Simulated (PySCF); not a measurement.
# SnNH3F (SMILES [NH2][SnH][F]): UMP2/def2-SVPD (core potential)

Aim: the energy difference between two shapes of SnNH3F at UMP2/def2-SVPD (core potential), from 2 runs. Input form: a Python script.

The calculation is run with PySCF 2.14.0.

2 further runs of the same task are left out: 2 set aside as unsound or not needed.

### 1 The system as given

SnNH3F has 6 atoms, charge 0, and is taken as a doublet. As SMILES, `[NH2][SnH][F]`. Geometry: relaxed at PBE0-D4/def2-TZVP. This is one conformer, not always the lowest.

Bond lengths: N1–Sn2 2.034 Å, Sn2–F3 1.936 Å, N1–H4 1.014 Å, N1–H5 1.013 Å, Sn2–H6 1.745 Å. Angles: N1–Sn2–F3 98.5°, N1–Sn2–H6 108.0°, F3–Sn2–H6 104.2°, Sn2–N1–H4 112.9°, Sn2–N1–H5 116.2°, H4–N1–H5 108.3°.

### 2 Energy and one-electron properties at UMP2/def2-SVPD (core potential)

Contents of job.py:

```python
# [NH2][SnH][F]
from pyscf import gto, scf, mp

mol = gto.M(
    atom=[
    ('N', (-0.572300, 0.218600, -0.844500)),
    ('Sn', (0.196000, -0.531800, 0.883000)),
    ('F', (2.076100, -0.368700, 0.452600)),
    ('H', (-0.046400, -0.061900, -1.664800)),
    ('H', (-1.552900, 0.032100, -1.016500)),
    ('H', (-0.058500, 0.647800, 2.143900)),
],
    ecp={'Sn': 'def2-svp'},
    max_memory=1860,
    charge=0,
    spin=1,
    basis='def2-svpd',
    verbose=4,
)

mf = scf.UHF(mol)
mf.kernel()

pt = mp.MP2(mf).run()
e_final = pt.e_tot
print(f'total energy: {e_final:.8f} hartree')
dip = mf.dip_moment()
pop, q = mf.mulliken_pop()
quad = mf.quad_moment()
dm_corr = pt.make_rdm1(ao_repr=True)
dip_corr = mf.dip_moment(mol, dm_corr)
```

Started as:

```
$ OMP_NUM_THREADS=1 python job.py
```

The program printed:

```text
PySCF version 2.14.0

[INPUT] num. atoms = 6
[INPUT] num. electrons = 41
[INPUT] charge = 0
[INPUT] spin (= nelec alpha-beta = 2S) = 1
[INPUT] symmetry False subgroup None
[INPUT] Mole.unit = angstrom
[INPUT] Symbol           X                Y                Z      unit          X                Y                Z       unit  Magmom
[INPUT]  1 N     -0.572300000000   0.218600000000  -0.844500000000 AA   -1.081490261089   0.413094130830  -1.595873712195 Bohr   0.0
[INPUT]  2 Sn     0.196000000000  -0.531800000000   0.883000000000 AA    0.370386320415  -1.004956353044   1.668628167991 Bohr   0.0
[INPUT]  3 F      2.076100000000  -0.368700000000   0.452600000000 AA    3.923260407210  -0.696742022127   0.855290043978 Bohr   0.0
[INPUT]  4 H     -0.046400000000  -0.061900000000  -1.664800000000 AA   -0.087683292180  -0.116974047111  -3.146016052176 Bohr   0.0
[INPUT]  5 H     -1.552900000000   0.032100000000  -1.016500000000 AA   -2.934555698837   0.060660208599  -1.920906605620 Bohr   0.0
[INPUT]  6 H     -0.058500000000   0.647800000000   2.143900000000 AA   -0.110548978287   1.224164583493   4.051383838455 Bohr   0.0

nuclear repulsion = 134.387417643744
number of shells = 41
number of NR pGTOs = 160
number of NR cGTOs = 99
basis = def2-svpd
ecp = {'Sn': 'def2-svp'}

[... 89 lines left out ...]
converged SCF energy = -368.872602972881  <S^2> = 0.76957047  2S+1 = 2.0194756
[... 1 line left out ...]
******** <class 'pyscf.mp.ump2.UMP2'> ********
nocc = (np.int64(21), np.int64(20)), nmo = (99, 99)
E(UMP2) = -369.392188836578  E_corr = -0.519585863696873
E(SCS-UMP2) = -369.376107228928  E_corr = -0.50350425604681
E_corr(same-spin) = -0.138460131218582
E_corr(oppo-spin) = -0.381125732478291
total energy: -369.39218884 hartree
Dipole moment(X, Y, Z, Debye): -3.32548, -1.58478,  0.20799
 ** Mulliken pop       alpha | beta **
pop of  0 N 1s        0.99474 | 0.99478
pop of  0 N 2s        0.49088 | 0.47721
pop of  0 N 3s        0.25474 | 0.25438
[... 96 lines of this table left out ...]
In total            21.00000 | 20.00000
 ** Mulliken atomic charges   ( Nelec_alpha | Nelec_beta ) **
charge of  0N =     -0.33859  (     3.79876      3.53982 )
charge of  1Sn =      1.15456  (    10.72923     10.11621 )
charge of  2F =     -0.75174  (     4.87164      4.88009 )
charge of  3H =      0.03662  (     0.46419      0.49918 )
charge of  4H =      0.00862  (     0.47581      0.51557 )
charge of  5H =     -0.10948  (     0.66036      0.44912 )
Traceless quadrupole moment (Debye*A):

Dipole moment(X, Y, Z, Debye): -3.26686, -1.52279,  0.15805
```

It took 6.6 s on 1 thread of Arm Neoverse V1, shared host; peak memory 0.33 GiB.

Atomic charges (e):

| atom | Mulliken |
| --- | --- |
| N1 | -0.339 |
| Sn2 | +1.155 |
| F3 | -0.752 |
| H4 | +0.037 |
| H5 | +0.009 |
| H6 | -0.110 |

### 3 The distorted shape

Contents of run.py:

```python
from pyscf import gto, mp

mol = gto.Mole()
mol.atom = [
    ('N', (-0.527544, 0.163741, -0.888244)),
    ('Sn', (0.154472, -0.457082, 0.846538)),
    ('F', (2.103312, -0.391154, 0.574299)),
    ('H', (0.028414, -0.121690, -1.525426)),
    ('H', (-1.584837, -0.128890, -0.889545)),
    ('H', (0.132935, 0.448911, 2.186488)),
]
mol.spin = 1
mol.verbose = 4
mol.max_memory = 1860
mol.ecp = {'Sn': 'def2-svp'}
mol.basis = 'def2-svpd'
mol.charge = 0
mol.build()

hf = mol.UHF()
hf.kernel()

pt = mp.MP2(hf).run()
e_tot = pt.e_tot
print(f'total energy: {e_tot:.8f} hartree')
dip = hf.dip_moment()
pop, q = hf.mulliken_pop()
quad = hf.quad_moment()
dm_corr = pt.make_rdm1(ao_repr=True)
dip_corr = hf.dip_moment(mol, dm_corr)
```

Started as:

```
$ OMP_NUM_THREADS=1 python run.py
```

The program printed:

```text
PySCF version 2.14.0

[INPUT] num. atoms = 6
[INPUT] num. electrons = 41
[INPUT] charge = 0
[INPUT] spin (= nelec alpha-beta = 2S) = 1
[INPUT] symmetry False subgroup None
[INPUT] Mole.unit = angstrom
[INPUT] Symbol           X                Y                Z      unit          X                Y                Z       unit  Magmom
[INPUT]  1 N     -0.527544000000   0.163741000000  -0.888244000000 AA   -0.996913678658   0.309425645362  -1.678537891788 Bohr   0.0
[INPUT]  2 Sn     0.154472000000  -0.457082000000   0.846538000000 AA    0.291909773914  -0.863759796468   1.599724974037 Bohr   0.0
[INPUT]  3 F      2.103312000000  -0.391154000000   0.574299000000 AA    3.974683634511  -0.739173932528   1.085267823612 Bohr   0.0
[INPUT]  4 H      0.028414000000  -0.121690000000  -1.525426000000 AA    0.053694678103  -0.229960772098  -2.882637363291 Bohr   0.0
[INPUT]  5 H     -1.584837000000  -0.128890000000  -0.889545000000 AA   -2.994907882077  -0.243566800195  -1.680996425476 Bohr   0.0
[INPUT]  6 H      0.132935000000   0.448911000000   2.186488000000 AA    0.251210742369   0.848318844305   4.131863494648 Bohr   0.0

nuclear repulsion = 136.208444889658
number of shells = 41
number of NR pGTOs = 160
number of NR cGTOs = 99
basis = def2-svpd
ecp = {'Sn': 'def2-svp'}

[... 81 lines left out ...]
converged SCF energy = -368.835595772174  <S^2> = 0.76136205  2S+1 = 2.01133
[... 1 line left out ...]
******** <class 'pyscf.mp.ump2.UMP2'> ********
nocc = (np.int64(21), np.int64(20)), nmo = (99, 99)
E(UMP2) = -369.355488362789  E_corr = -0.519892590615034
E(SCS-UMP2) = -369.338869980709  E_corr = -0.503274208534633
E_corr(same-spin) = -0.139150269465471
E_corr(oppo-spin) = -0.380742321149564
total energy: -369.35548836 hartree
Dipole moment(X, Y, Z, Debye): -3.91408, -0.93042,  0.04140
 ** Mulliken pop       alpha | beta **
pop of  0 N 1s        0.99468 | 0.99470
pop of  0 N 2s        0.48423 | 0.47130
pop of  0 N 3s        0.23222 | 0.23564
[... 96 lines of this table left out ...]
In total            21.00000 | 20.00000
 ** Mulliken atomic charges   ( Nelec_alpha | Nelec_beta ) **
charge of  0N =     -0.26287  (     3.74258      3.52028 )
charge of  1Sn =      1.09183  (    10.81436     10.09381 )
charge of  2F =     -0.75723  (     4.87247      4.88475 )
charge of  3H =     -0.14246  (     0.55340      0.58906 )
charge of  4H =      0.15799  (     0.39932      0.44269 )
charge of  5H =     -0.08727  (     0.61787      0.46940 )
Traceless quadrupole moment (Debye*A):

Dipole moment(X, Y, Z, Debye): -3.83987, -0.88671, -0.00747
```

Wall time 6.3 s (1 thread of Arm Neoverse V1, shared host); peak memory 0.33 GiB.

Atomic charges (e):

| atom | Mulliken |
| --- | --- |
| N1 | -0.263 |
| Sn2 | +1.092 |
| F3 | -0.757 |
| H4 | -0.142 |
| H5 | +0.158 |
| H6 | -0.087 |

### 4 What came out

Level: UMP2/def2-SVPD (core potential).

| quantity | value |
| --- | --- |
| first shape: total energy | -369.39219 Eh |
| first shape: dipole moment (correlated density) | 3.61 D |
| first shape: HOMO energy (Hartree–Fock orbitals) (highest over α and β) | -9.39 eV |
| first shape: LUMO energy (Hartree–Fock orbitals) (lowest over α and β) | -0.14 eV |
| first shape: correlation energy | -519.6 mEh |
| first shape: ⟨S²⟩ of the reference determinant | 0.770 |
| distorted shape: total energy | -369.35549 Eh |
| distorted shape: dipole moment (correlated density) | 3.94 D |
| distorted shape: HOMO energy (Hartree–Fock orbitals) (highest over α and β) | -8.93 eV |
| distorted shape: LUMO energy (Hartree–Fock orbitals) (lowest over α and β) | 0.29 eV |
| distorted shape: correlation energy | -519.9 mEh |
| distorted shape: ⟨S²⟩ of the reference determinant | 0.761 |
| energy change with the atoms displaced | 0.999 eV |

What this shows: With the atoms displaced the energy rises by 1.00 eV (96.4 kJ/mol). The first shape isn't relaxed at this level, so the change isn't measured from a minimum. Mulliken charges (first shape) of the mean-field density run from -0.75 on F3 to +1.15 on Sn2; in a basis this large or diffuse they mean little.
